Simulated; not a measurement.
# RbS2: a trial structure relaxed, part 2 of 2

Where does RbS2 go from the start given, random cell with space group Cmc2_1 (No. 36)?

DFT PBE, scalar-relativistic, plane waves, PAW. Earlier steps stand in the parts before.

## (3) Full relaxation

input.yaml reads:

```yaml
crystal:
  lattice:
    - [2.3900378, -4.6216490343, 0.0]
    - [2.3900378, 4.6216490343, 0.0]
    - [0.0, 0.0, 9.3887604896]
  atoms:
    - { symbol: Rb, position: [0.0, 0.0, 0.5] }
    - { symbol: Rb, position: [0.0, 0.0, 0.0] }
    - { symbol: S, position: [0.954357403, 0.4687564986, 0.75] }
    - { symbol: S, position: [0.5312435014, 0.045642597, 0.75] }
    - { symbol: S, position: [0.045642597, 0.5312435014, 0.25] }
    - { symbol: S, position: [0.4687564986, 0.954357403, 0.25] }
basis:
  ecutwfc: 420
kpoints:
  mp_grid: { grid: [10, 10, 4] }
hamiltonian:
  xc: pbe
scf:
  occupations: { method: gaussian, width: 0.1 }
output:
  forces: true
  stress: true
  eigenvalues: true
relax:
  adjacent_minimum: "off"
  f_tol: 0.01
  max_steps: 80
  cell: { stress_tol: 0.05 }
```

Run with:

```console
dft run input.yaml --threads 1 --pin off --max-ram 2560MiB --backend cpu --events-out ev --progress --plain --runs-dir out
```

Output:

```text
Warning: RAYON_NUM_THREADS=1 ignored (pool sized by the plan → 1); use --threads N
Engine: dft, x86_64-unknown-linux-gnu
Pseudopotentials: kind: paw
Pseudopotential: Rb, paw, valence charge 9, recommended cutoff 420 eV (normal), Rb.paw
Pseudopotential: S, paw, valence charge 6, recommended cutoff 420 eV (normal), S.paw
Functional definition: PBE
  parameter kappa = 0.804
  parameter beta = 0.06672455060314922
  exchange = pbe_x(kappa = kappa, mu = beta*pi^2/3)
  correlation = pbe_c(beta = beta)
Crystal: 6 atoms, lattice volume = 207.415 Å³
Basis set: ecut = 420 eV, 4059 PW (Γ), exchange–correlation on 72×72×128 points (8 copies of the dense FFT grid, shifted against one another)
Bands: 27, of which v1, the nominal top of the filled ones, is band 21 counted from 1 (20 counted from 0)
Symmetry: 8 space group operations
Space group: Cmcm (ITA 63), of the structure as read, at distance tolerance 5.9e-5 Å
k-points: 93 of 400
Non-local potential: Rb, projectors of the file, l = 0: 3, l = 1: 2, l = 2: 2
Non-local potential: S, projectors of the file, l = 0: 2, l = 1: 2, l = 2: 2
PAW form: soft (Blöchl's): semilocal exchange-correlation on the pseudo side does not see the compensation charge
PAW one-centre angular grid: Rb, 110 points (default); XC on 64 Gauss nodes
PAW one-centre angular grid: S, 110 points (default); XC on 64 Gauss nodes
Initial density: superposition of atomic densities (neutral atoms: chi_scale 0, normalization atom), corrected by the library's trained network
Initial wavefunctions: pseudopotential atomic-orbital guess
Functional: x = pbe(κ = 0.804, μ = 0.2195149727645171), c = pbe(β = 0.06672455060314922)
SCF iter   1: F=—  HF=-10146.172003 eV  |F-HF|=—  |Δ(HF+E_count)|=         —  Δρ=1.80e-3  dr2=1.08e-2  ethr=1.77e-3  ⟨swp⟩=7.5  Hψ=13626  notcnv=0  defer=20
preconditioner: auto → LDOS  [metal: Δε(μ)=0.010 eV  Ē_g=10.838 eV  σ=0.100 eV  W_gap=0.05  n_scr=36 (ndim 8)  ℏωp=15.9 eV  f_vac=0.106  D(μ)=6.10/eV (n_scr^D=36)  β→1.0]
SCF iter   2: F=—  HF=-10146.175577 eV  |F-HF|=—  |Δ(HF+E_count)|=   3.57e-3  Δρ=1.17e-3  dr2=4.27e-3  ethr=2.56e-5  ⟨swp⟩=2.5  Hψ=5011  notcnv=0  defer=90
SCF iter   3: F=—  HF=-10146.174727 eV  |F-HF|=—  |Δ(HF+E_count)|=   8.51e-4  Δρ=3.56e-4  dr2=5.20e-4  ethr=1.02e-5  ⟨swp⟩=2.0  Hψ=3353  notcnv=0  defer=90
SCF iter   4: F=—  HF=-10146.174627 eV  |F-HF|=—  |Δ(HF+E_count)|=   9.92e-5  Δρ=7.29e-5  dr2=2.20e-5  ethr=1.24e-6  ⟨swp⟩=2.0  Hψ=3379  notcnv=0  defer=90
SCF iter   5: F=—  HF=-10146.174854 eV  |F-HF|=—  |Δ(HF+E_count)|=   2.26e-4  Δρ=1.84e-5  dr2=1.29e-6  ethr=5.24e-8  ⟨swp⟩=2.2  Hψ=3635  notcnv=0  defer=90
SCF iter   6: F=—  HF=-10146.174854 eV  |F-HF|=—  |Δ(HF+E_count)|=   2.37e-7  Δρ=7.70e-6  dr2=1.10e-7  ethr=3.07e-9  ⟨swp⟩=2.1  Hψ=3770  notcnv=0  defer=90
SCF iter   7: F=-10146.174854 eV  HF=-10146.174854 eV  |F-HF|=5.33e-9  |Δ(HF+E_count)|=   2.52e-8  Δρ=1.83e-6  dr2=6.43e-9  ethr=2.38e-10  ⟨swp⟩=10.3  Hψ=12129  notcnv=0
SCF 1 converged in 7 iterations: F = -10146.174854 eV  dr2 = 6.43e-9
relax step   1: F+E_penalty+E_count = -10146.17485395 eV  Δ(F+E_penalty+E_count) = +0.000e0 eV  max|allowed force component| = 8.136e-2 eV/Å  Δτ_max = 0.0000 Å  P = +0.025 GPa  Ω = 207.415 Å³  (7 SCF iters, dr2 threshold 1.00e-7 eV, accepted)
Crystal: 6 atoms, lattice volume = 206.963 Å³
Basis set: ecut = 420 eV, 4041 PW (Γ), exchange–correlation on 72×72×128 points (8 copies of the dense FFT grid, shifted against one another)
Initial density: handed on by an earlier stage of this run
Initial wavefunctions: those handed on with the density
iter 1 solved again at ethr=1.79e-6 eV; its pass at ethr=3.10e-3 eV (dr2=7.54e-4 eV) is discarded
SCF iter   1: F=—  HF=-10146.180690 eV  |F-HF|=—  |Δ(HF+E_count)|=         —  Δρ=5.33e-4  dr2=7.08e-4  ethr=1.79e-6  ⟨swp⟩=2.0  Hψ=15389  notcnv=0
preconditioner: auto → LDOS  [metal: Δε(μ)=0.001 eV  Ē_g=10.808 eV  σ=0.100 eV  W_gap=0.00  n_scr=36 (ndim 8)  ℏωp=15.9 eV  f_vac=0.095  D(μ)=6.43/eV (n_scr^D=36)  β→1.0]
SCF iter   2: F=—  HF=-10146.180478 eV  |F-HF|=—  |Δ(HF+E_count)|=   2.12e-4  Δρ=2.10e-4  dr2=7.87e-5  ethr=1.69e-6  ⟨swp⟩=2.0  Hψ=4277  notcnv=0
SCF iter   3: F=—  HF=-10146.180716 eV  |F-HF|=—  |Δ(HF+E_count)|=   2.38e-4  Δρ=6.68e-5  dr2=1.35e-5  ethr=1.87e-7  ⟨swp⟩=2.0  Hψ=4283  notcnv=0
SCF iter   4: F=—  HF=-10146.180715 eV  |F-HF|=—  |Δ(HF+E_count)|=   1.11e-6  Δρ=2.11e-5  dr2=2.07e-6  ethr=3.21e-8  ⟨swp⟩=2.0  Hψ=3416  notcnv=0
SCF iter   5: F=-10146.180715 eV  HF=-10146.180715 eV  |F-HF|=4.87e-8  |Δ(HF+E_count)|=   2.73e-7  Δρ=6.00e-6  dr2=1.27e-7  ethr=1.43e-9  ⟨swp⟩=7.7  Hψ=12760  notcnv=0
SCF 2 converged in 5 iterations: F = -10146.180715 eV  dr2 = 1.27e-7
relax step   2: F+E_penalty+E_count = -10146.18071462 eV  Δ(F+E_penalty+E_count) = -5.861e-3 eV  max|allowed force component| = 2.758e-2 eV/Å  Δτ_max = 0.0043 Å  P = -0.094 GPa  Ω = 206.963 Å³  energy of the carried Pulay correction = +5.269e-6 eV  (5 SCF iters, dr2 threshold 6.00e-7 eV, accepted)
Crystal: 6 atoms, lattice volume = 205.355 Å³
Basis set: ecut = 420 eV, 4025 PW (Γ), exchange–correlation on 72×72×128 points (8 copies of the dense FFT grid, shifted against one another)
iter 1 solved again at ethr=1.70e-6 eV; its pass at ethr=3.10e-3 eV (dr2=7.14e-4 eV) is discarded
SCF iter   1: F=—  HF=-10146.183139 eV  |F-HF|=—  |Δ(HF+E_count)|=         —  Δρ=5.40e-4  dr2=7.42e-4  ethr=1.70e-6  ⟨swp⟩=2.0  Hψ=15416  notcnv=0
preconditioner: auto → LDOS  [metal: Δε(μ)=0.009 eV  Ē_g=10.816 eV  σ=0.100 eV  W_gap=0.05  n_scr=36 (ndim 8)  ℏωp=16.0 eV  f_vac=0.092  D(μ)=6.68/eV (n_scr^D=36)  β→1.0]
SCF iter   2: F=—  HF=-10146.182960 eV  |F-HF|=—  |Δ(HF+E_count)|=   1.80e-4  Δρ=2.72e-4  dr2=1.48e-4  ethr=1.70e-6  ⟨swp⟩=2.3  Hψ=4252  notcnv=0
SCF iter   3: F=—  HF=-10146.182943 eV  |F-HF|=—  |Δ(HF+E_count)|=   1.65e-5  Δρ=9.08e-5  dr2=2.41e-5  ethr=3.53e-7  ⟨swp⟩=2.7  Hψ=4393  notcnv=0
SCF iter   4: F=—  HF=-10146.183192 eV  |F-HF|=—  |Δ(HF+E_count)|=   2.49e-4  Δρ=2.65e-5  dr2=2.79e-6  ethr=5.73e-8  ⟨swp⟩=2.0  Hψ=3419  notcnv=0
SCF iter   5: F=—  HF=-10146.183192 eV  |F-HF|=—  |Δ(HF+E_count)|=   2.34e-7  Δρ=8.51e-6  dr2=2.75e-7  ethr=6.64e-9  ⟨swp⟩=2.8  Hψ=4319  notcnv=0
SCF iter   6: F=-10146.183192 eV  HF=-10146.183192 eV  |F-HF|=9.40e-10  |Δ(HF+E_count)|=   1.47e-8  Δρ=2.64e-6  dr2=1.88e-8  ethr=3.10e-10  ⟨swp⟩=7.0  Hψ=11602  notcnv=0
SCF 3 converged in 6 iterations: F = -10146.183192 eV  dr2 = 1.88e-8
relax step   3: F+E_penalty+E_count = -10146.18319166 eV  Δ(F+E_penalty+E_count) = -2.477e-3 eV  max|allowed force component| = 6.307e-3 eV/Å  Δτ_max = 0.0062 Å  P = +0.004 GPa  Ω = 205.355 Å³  energy of the carried Pulay correction = +2.414e-5 eV  (6 SCF iters, dr2 threshold 1.30e-7 eV, accepted)
Crystal: 6 atoms, lattice volume = 205.363 Å³
iter 1 solved again at ethr=2.67e-7 eV; its pass at ethr=3.10e-3 eV (dr2=1.12e-4 eV) is discarded
SCF iter   1: F=—  HF=-10146.183130 eV  |F-HF|=—  |Δ(HF+E_count)|=         —  Δρ=1.60e-4  dr2=3.50e-5  ethr=2.67e-7  ⟨swp⟩=3.1  Hψ=14433  notcnv=0
preconditioner: auto → LDOS  [metal: Δε(μ)=0.007 eV  Ē_g=10.813 eV  σ=0.100 eV  W_gap=0.04  n_scr=36 (ndim 8)  ℏωp=16.0 eV  f_vac=0.093  D(μ)=6.71/eV (n_scr^D=36)  β→1.0]
SCF iter   2: F=—  HF=-10146.183297 eV  |F-HF|=—  |Δ(HF+E_count)|=   1.67e-4  Δρ=9.78e-5  dr2=1.74e-5  ethr=8.34e-8  ⟨swp⟩=2.0  Hψ=4281  notcnv=0
SCF iter   3: F=—  HF=-10146.183291 eV  |F-HF|=—  |Δ(HF+E_count)|=   6.12e-6  Δρ=1.38e-5  dr2=3.36e-7  ethr=4.13e-8  ⟨swp⟩=2.0  Hψ=3397  notcnv=0
SCF iter   4: F=—  HF=-10146.183371 eV  |F-HF|=—  |Δ(HF+E_count)|=   8.08e-5  Δρ=3.80e-6  dr2=4.80e-8  ethr=8.01e-10  ⟨swp⟩=2.1  Hψ=4019  notcnv=0
SCF iter   5: F=—  HF=-10146.183371 eV  |F-HF|=—  |Δ(HF+E_count)|=   1.24e-8  Δρ=1.76e-6  dr2=1.07e-8  ethr=1.14e-10  ⟨swp⟩=2.1  Hψ=3710  notcnv=0
SCF iter   6: F=—  HF=-10146.183371 eV  |F-HF|=—  |Δ(HF+E_count)|=   1.38e-9  Δρ=4.21e-7  dr2=4.03e-10  ethr=2.54e-11  ⟨swp⟩=2.0  Hψ=3419  notcnv=0
SCF iter   7: F=-10146.183371 eV  HF=-10146.183371 eV  |F-HF|=0.00e0  |Δ(HF+E_count)|=  1.64e-10  Δρ=1.23e-7  dr2=3.45e-11  ethr=1.00e-12  ⟨swp⟩=5.3  Hψ=10378  notcnv=0
SCF 4 converged in 7 iterations: F = -10146.183371 eV  dr2 = 3.45e-11
relax step   4: F+E_penalty+E_count = -10146.18337145 eV  Δ(F+E_penalty+E_count) = -1.798e-4 eV  max|allowed force component| = 1.821e-3 eV/Å  Δτ_max = 0.0023 Å  P = +0.003 GPa  Ω = 205.363 Å³  energy of the carried Pulay correction = +2.404e-5 eV  (7 SCF iters, accepted)
Crystal: 6 atoms, lattice volume = 205.408 Å³
Basis set: ecut = 420 eV, 4021 PW (Γ), exchange–correlation on 72×72×128 points (8 copies of the dense FFT grid, shifted against one another)
iter 1 solved again at ethr=7.37e-7 eV; its pass at ethr=3.10e-3 eV (dr2=3.10e-4 eV) is discarded
SCF iter   1: F=—  HF=-10146.183293 eV  |F-HF|=—  |Δ(HF+E_count)|=         —  Δρ=2.21e-4  dr2=7.06e-5  ethr=7.37e-7  ⟨swp⟩=3.5  Hψ=14859  notcnv=0
preconditioner: auto → LDOS  [metal: Δε(μ)=0.007 eV  Ē_g=10.805 eV  σ=0.100 eV  W_gap=0.04  n_scr=36 (ndim 8)  ℏωp=16.0 eV  f_vac=0.093  D(μ)=6.68/eV (n_scr^D=36)  β→1.0]
SCF iter   2: F=—  HF=-10146.183459 eV  |F-HF|=—  |Δ(HF+E_count)|=   1.66e-4  Δρ=1.56e-4  dr2=3.95e-5  ethr=1.68e-7  ⟨swp⟩=2.0  Hψ=4290  notcnv=0
SCF iter   3: F=—  HF=-10146.183447 eV  |F-HF|=—  |Δ(HF+E_count)|=   1.17e-5  Δρ=1.53e-5  dr2=4.17e-7  ethr=9.40e-8  ⟨swp⟩=2.1  Hψ=3940  notcnv=0
SCF iter   4: F=—  HF=-10146.183528 eV  |F-HF|=—  |Δ(HF+E_count)|=   8.04e-5  Δρ=4.08e-6  dr2=5.65e-8  ethr=9.94e-10  ⟨swp⟩=2.2  Hψ=4035  notcnv=0
SCF iter   5: F=—  HF=-10146.183528 eV  |F-HF|=—  |Δ(HF+E_count)|=   2.33e-8  Δρ=2.33e-6  dr2=1.98e-8  ethr=1.35e-10  ⟨swp⟩=2.0  Hψ=3723  notcnv=0
SCF iter   6: F=—  HF=-10146.183528 eV  |F-HF|=—  |Δ(HF+E_count)|=   4.67e-9  Δρ=4.84e-7  dr2=4.53e-10  ethr=4.71e-11  ⟨swp⟩=2.0  Hψ=3418  notcnv=0
SCF iter   7: F=-10146.183528 eV  HF=-10146.183528 eV  |F-HF|=1.27e-11  |Δ(HF+E_count)|=  4.29e-10  Δρ=8.05e-8  dr2=1.53e-11  ethr=1.00e-12  ⟨swp⟩=5.4  Hψ=10688  notcnv=0
SCF 5 converged in 7 iterations: F = -10146.183528 eV  dr2 = 1.53e-11
relax step   5: F+E_penalty+E_count = -10146.18352786 eV  Δ(F+E_penalty+E_count) = -1.564e-4 eV  max|allowed force component| = 1.542e-3 eV/Å  Δτ_max = 0.0009 Å  P = -0.003 GPa  Ω = 205.408 Å³  energy of the carried Pulay correction = +2.351e-5 eV  (7 SCF iters, accepted)
Initial wavefunctions: pseudopotential atomic-orbital guess (no wavefunctions were taken with the density)
iter 1 solved again at ethr=4.74e-8 eV; its pass at ethr=3.10e-3 eV (dr2=1.99e-5 eV) is discarded
SCF iter   1: F=—  HF=-10146.183287 eV  |F-HF|=—  |Δ(HF+E_count)|=         —  Δρ=5.27e-6  dr2=5.00e-9  ethr=4.74e-8  ⟨swp⟩=4.0  Hψ=21621  notcnv=0
preconditioner: auto → LDOS  [metal: Δε(μ)=0.005 eV  Ē_g=10.804 eV  σ=0.100 eV  W_gap=0.03  n_scr=36 (ndim 8)  ℏωp=16.0 eV  f_vac=0.093  D(μ)=6.68/eV (n_scr^D=36)  β→1.0]
SCF iter   2: F=—  HF=-10146.183525 eV  |F-HF|=—  |Δ(HF+E_count)|=   2.38e-4  Δρ=8.80e-7  dr2=1.42e-9  ethr=1.19e-11  ⟨swp⟩=3.8  Hψ=5619  notcnv=0
SCF iter   3: F=—  HF=-10146.183525 eV  |F-HF|=—  |Δ(HF+E_count)|=  5.09e-11  Δρ=4.01e-7  dr2=4.41e-10  ethr=3.37e-12  ⟨swp⟩=2.0  Hψ=3610  notcnv=0
SCF iter   4: F=-10146.183525 eV  HF=-10146.183525 eV  |F-HF|=1.64e-11  |Δ(HF+E_count)|=  7.09e-11  Δρ=1.17e-7  dr2=2.86e-11  ethr=1.00e-12  ⟨swp⟩=5.2  Hψ=12340  notcnv=0
SCF 6 converged in 4 iterations: F = -10146.183525 eV  dr2 = 2.86e-11
relax step   6: F+E_penalty+E_count = -10146.18352454 eV  Δ(F+E_penalty+E_count) = +3.317e-6 eV  max|allowed force component| = 1.521e-3 eV/Å  Δτ_max = 0.0000 Å  P = -0.003 GPa  Ω = 205.408 Å³  stress off target by 2.10e-2 GPa  SCF on the basis re-selected at this cell (its energy is not comparable with the rows above)  (4 SCF iters)
basis re-selected at this cell: Δ(F+E_penalty+E_count) = +3.317e-6 eV, ΔP = +0.000 GPa vs the last step (what re-selecting the basis moved, of the pressure what is left beyond the Pulay correction that the steps carried, after the strain that the cell walked since its last selection, with what the two solves' SCF thresholds leave and, on support functions, any second-order correction that the steps lacked; it is no measure of the basis error at this ecutwfc). This SCF's stress stands 2.10e-2 GPa from its target on what of the cell is left free (relax.cell.stress_tol is 5.00e-2 GPa) and its largest allowed force component is 1.52e-3 eV/Å (relax.f_tol is 1.00e-2 eV/Å): within both
SCF converged after 4 iterations
Free energy (F): -10146.183525 eV
Harris-Foulkes:  -10146.183525 eV  (|F-HF|=1.64e-11)
Internal energy: -10146.150113 eV  (E = F + TS)
E sigma→0 (E₀):  -10146.166819 eV
Entropy (-TS):   -0.033412 eV (-5.569 meV/atom)
Fermi energy:    3.087985 eV
--- Per-component energies (eV) ---
  E_band       = -247.370566
  E_kinetic    = 809.709614
  E_local      = -1847.413474  (includes V_loc(G=0)·N_el)
  E_nonlocal   = 460.905831
  E_hartree    = 522.045570
  E_xc         = -647.930922
  E_vxc        = -621.038868  (∫ρ·V_xc dr)
  E_paw        = -7636.908373  (= ΣΔE_a)
  E_vpaw       = -93.624865  (= ΣTr[D̂ρ^β])
  E_aug_tail   = 0.000005  (compensation charges beyond the density's cutoff)
  E_ewald      = -1806.558364
  E_smearing   = -0.033412  (= −TS)
  E_closure    = 0.000000  (closes the sum)
  Σ components = -10146.183525   (vs F -10146.183525, Δ=0.00e0)
--- Forces (eV/Å), atoms counted from 1 ---
  atom   1  Rb     0.00000000     0.00000000    -0.00000000
  atom   2  Rb     0.00000000     0.00000000     0.00000000
  atom   3  S      0.00152077     0.00054356     0.00000000
  atom   4  S     -0.00152077     0.00054356     0.00000000
  atom   5  S     -0.00152077    -0.00054356     0.00000000
  atom   6  S      0.00152077    -0.00054356     0.00000000
  max |Σ_I F_I| component: 1.04e-17 eV/Å
--- Stress (GPa, compression-positive) ---
       -0.021012       0.000000       0.000000
        0.000000      -0.004050       0.000000
        0.000000       0.000000       0.015537
  P = ⅓ Tr σ = -0.0032 GPa (-0.032 kbar)
--- Band table (eV; the first three rows and the last of 93) ---
  k-point 0: bands = ["-23.3484", "-23.3435", "-11.6662", "-11.6375", "-7.4726", "-7.4582", "-7.4556", "-7.4353", "-7.4030", "-7.4028", "-6.2700", "-6.2303", "-2.5935", "-2.4971", "-0.8112", "-0.1719", "-0.0768", "-0.0071", "3.0035", "3.0300", "3.2012", "3.5298", "5.5833", "6.8735", "7.6078", "7.9574", "8.2981"]
  k-point 1: bands = ["-23.3477", "-23.3442", "-11.6620", "-11.6416", "-7.4702", "-7.4581", "-7.4509", "-7.4323", "-7.4098", "-7.4072", "-6.2642", "-6.2362", "-2.5805", "-2.5128", "-0.7141", "-0.2090", "-0.1371", "-0.0317", "3.0315", "3.0965", "3.1713", "3.4488", "5.8125", "7.0605", "7.0949", "8.0361", "8.4100"]
  k-point 2: bands = ["-23.3459", "-23.3459", "-11.6518", "-11.6518", "-7.4641", "-7.4641", "-7.4348", "-7.4348", "-7.4157", "-7.4157", "-6.2503", "-6.2503", "-2.5479", "-2.5479", "-0.4694", "-0.4694", "-0.0888", "-0.0888", "3.1004", "3.1004", "3.2655", "3.2655", "6.3877", "6.3877", "7.5634", "7.5634", "8.7405"]
  k-point 92: bands = ["-23.3432", "-23.3432", "-11.6219", "-11.6219", "-7.5301", "-7.5301", "-7.4812", "-7.4812", "-7.4585", "-7.4585", "-6.2253", "-6.2253", "-2.5460", "-2.5460", "-0.6219", "-0.6219", "-0.3137", "-0.3137", "3.3129", "3.3129", "3.5465", "3.5465", "7.0907", "7.0907", "8.5707", "8.5707", "9.3084"]
--- Relaxed structure (5 steps of the walk, 5 accepted, 1 SCFs on fresh bases) ---
  F+E_penalty+E_count = -10146.18352454 eV   max|allowed force component| = 1.521e-3 eV/Å   (the final SCF, on the basis selected at the relaxed cell)
  cell:  # Å, volume = 205.4084 Å³
    - [2.4217658007508227, -4.527615433100757, 0.0]
    - [2.4217658007508227, 4.527615433100757, 0.0]
    - [0.0, 0.0, 9.366697715573583]
  atoms:
    - { symbol: Rb, position: [2.2141041823729784e-21, -1.7335234239890678e-20, 0.49999999999999994] }
    - { symbol: Rb, position: [2.2141041823729784e-21, -1.7335234239890678e-20, 3.071629612036478e-36] }
    - { symbol: S, position: [0.9512527662397574, 0.4672210230248502, 0.7499999999999999] }
    - { symbol: S, position: [0.5327789769751498, 0.04874723376024259, 0.7499999999999999] }
    - { symbol: S, position: [0.04874723376024259, 0.5327789769751498, 0.24999999999999997] }
    - { symbol: S, position: [0.4672210230248502, 0.9512527662397574, 0.24999999999999997] }
```

It took 2.6 min on 1 thread of Intel Xeon Platinum 8488C (Sapphire Rapids), shared host; peak memory 0.72 GiB.

The steps of the relaxation:

```csv
step,energy from step 1 (eV/cell),largest force component (eV/Å),pressure (GPa),volume (Å³)
1,0.0000,0.0814,0.02,207.41
2,-0.0059,0.0276,-0.09,206.96
3,-0.0083,0.0063,0.00,205.35
4,-0.0085,0.0018,0.00,205.36
5,-0.0087,0.0015,0.00,205.41
6,-0.0087,0.0015,0.00,205.41
```

Step 1 is the start. Step 6 repeats the geometry before it on a plane-wave basis chosen anew for that cell, so its energy need not be comparable with the rows above.

Lengths and angles in the start's conventional setting:

|  | before | after | change |
| --- | --- | --- | --- |
| a (Å) | 4.780 | 4.844 | +1.3 % |
| b (Å) | 9.243 | 9.055 | -2.0 % |
| c (Å) | 9.389 | 9.367 | -0.2 % |
| volume (Å³/atom) | 34.57 | 34.23 | -1.0 % |
| shortest distance (Å) | 2.023 | 2.027 | +0.2 % |
| space group (0.01 Å) | Cmcm | Cmcm | same |

The run keeps the 8 symmetry operations of the start, so it could not have lowered the symmetry.

## (4) Variant: structure, xc_grid 3, spin_polarized true

input.yaml reads:

```yaml
crystal:
  lattice:
    - [2.4217658008, -4.5276154331, 0.0]
    - [2.4217658008, 4.5276154331, 0.0]
    - [0.0, 0.0, 9.3666977156]
  atoms:
    - { symbol: Rb, position: [0.0, 0.0, 0.5], spin: 0.2 }
    - { symbol: Rb, position: [0.0, 0.0, 0.0], spin: 0.2 }
    - { symbol: S, position: [0.9512527662, 0.467221023, 0.75], spin: 0.2 }
    - { symbol: S, position: [0.532778977, 0.0487472338, 0.75], spin: 0.2 }
    - { symbol: S, position: [0.0487472338, 0.532778977, 0.25], spin: 0.2 }
    - { symbol: S, position: [0.467221023, 0.9512527662, 0.25], spin: 0.2 }
basis:
  ecutwfc: 420
  xc_grid: 3
kpoints:
  mp_grid: { grid: [10, 10, 4] }
hamiltonian:
  xc: pbe
scf:
  occupations: { method: gaussian, width: 0.1 }
output:
  forces: true
  eigenvalues: true
  stress: true
magnetization:
  spin_polarized: true
```

Run with:

```console
dft run input.yaml --threads 1 --pin off --max-ram 2560MiB --backend cpu --events-out ev --progress --plain --runs-dir out
```

Output (excerpt; [...] marks lines left out):

```text
Warning: RAYON_NUM_THREADS=1 ignored (pool sized by the plan → 1); use --threads N
[...]
Pseudopotentials: kind: paw
Pseudopotential: Rb, paw, valence charge 9, recommended cutoff 420 eV (normal), Rb.paw
Pseudopotential: S, paw, valence charge 6, recommended cutoff 420 eV (normal), S.paw
Functional definition: PBE
[...]
Crystal: 6 atoms, lattice volume = 205.408 Å³
Basis set: ecut = 420 eV, 4021 PW (Γ), exchange–correlation on 108×108×192 points (27 copies of the dense FFT grid, shifted against one another)
Bands: 28, of which v1, the nominal top of the filled ones, is band 21 counted from 1 (20 counted from 0)
Symmetry: 8 space group operations
Space group: Cmcm (ITA 63), of the structure as read, at distance tolerance 5.9e-5 Å
Magnetic group: BNS 63.457 (UNI 555), of the structure as read, at distance tolerance 5.9e-5 Å
k-points: 93 of 400
[...]
Starting moments: Σ|m| = 1.2 μB on 6 of 6 sites
[...]
WARN: the starting moments were not kept: the SCF closed with an absolute magnetisation of 8.0e-4 μB, where they sum to 1.2 μB in size (6 sites). That is at most 0.1 of that sum. Measured as dr2_m measures the in/out step, that magnetisation stands 4.4e-8 eV from none, at or under the [...]
Spin contamination: 0.0000 ħ² per cell (⟨S²⟩ above its minimum at these occupations)
Per-site moments (μB) at R_I (Å): [(4.290156539742109e-6, 1.4270295125933932), (4.290156539756385e-6, 1.4270295125933932), (9.03896249674143e-5, 0.8360925467529923), (9.038962496739476e-5, 0.8360925467529923), (9.038962496743565e-5, 0.8360925467529923), (9.038962496740344e-5, 0.8360925467529923)]
Free energy (F): -10146.183539 eV
[...]
E sigma→0 (E₀):  -10146.166833 eV
Entropy (-TS):   -0.033412 eV (-5.569 meV/atom)
Fermi energy:    3.087986 eV
[...]
--- Forces (eV/Å), atoms counted from 1 ---
  atom   1  Rb     0.00000000     0.00000000     0.00000000
  atom   2  Rb     0.00000000     0.00000000     0.00000000
  atom   3  S      0.00152559     0.00054379     0.00000000
  atom   4  S     -0.00152559     0.00054379     0.00000000
  atom   5  S     -0.00152559    -0.00054379     0.00000000
  atom   6  S      0.00152559    -0.00054379     0.00000000
[...]
--- Stress (GPa, compression-positive) ---
       -0.020999       0.000000       0.000000
        0.000000      -0.004041       0.000000
        0.000000       0.000000       0.015541
  P = ⅓ Tr σ = -0.0032 GPa (-0.032 kbar)
--- Band table (eV; the first three rows and the last of 186) ---
[... band rows left out ...]
[...]
```

Wall time 2.1 min (1 thread of Intel Xeon Platinum 8488C (Sapphire Rapids), shared host); peak memory 1 GiB.

```csv
run,ending,energy change,pressure (GPa),gap (eV),force (eV/Å),cycles,time
step 3,converged,0,0.0,0.00,0.00,-,2.6 min
variant,converged,0.0 meV/atom,0.0,0.00,0.00,21,2.1 min
```


## (5) Results

What follows sums up all 2 parts. Changes of volume or cell count from the first structure of part 1.

Formation energies count from the elements, computed with the same settings in runs not shown here.

| quantity | value |
| --- | --- |
| cell (conventional) | a = 4.844 Å, b = 9.055 Å, c = 9.367 Å, α = 90.00°, β = 90.00°, γ = 90.00° |
| space group | Cmcm (No. 63) |
| volume | 34.23 Å³/atom |
| gap on the mesh | none (metal) |
| formation energy from the elements | -0.538 eV/atom |

The structure ended in another space group than at the start: Cmc2_1 to Cmcm. With -0.54 eV/atom it lies under the elements, which doesn't yet make it stable against other compounds of them. Spin polarisation is off in the runs that give these values; a magnetic solution could lie lower.
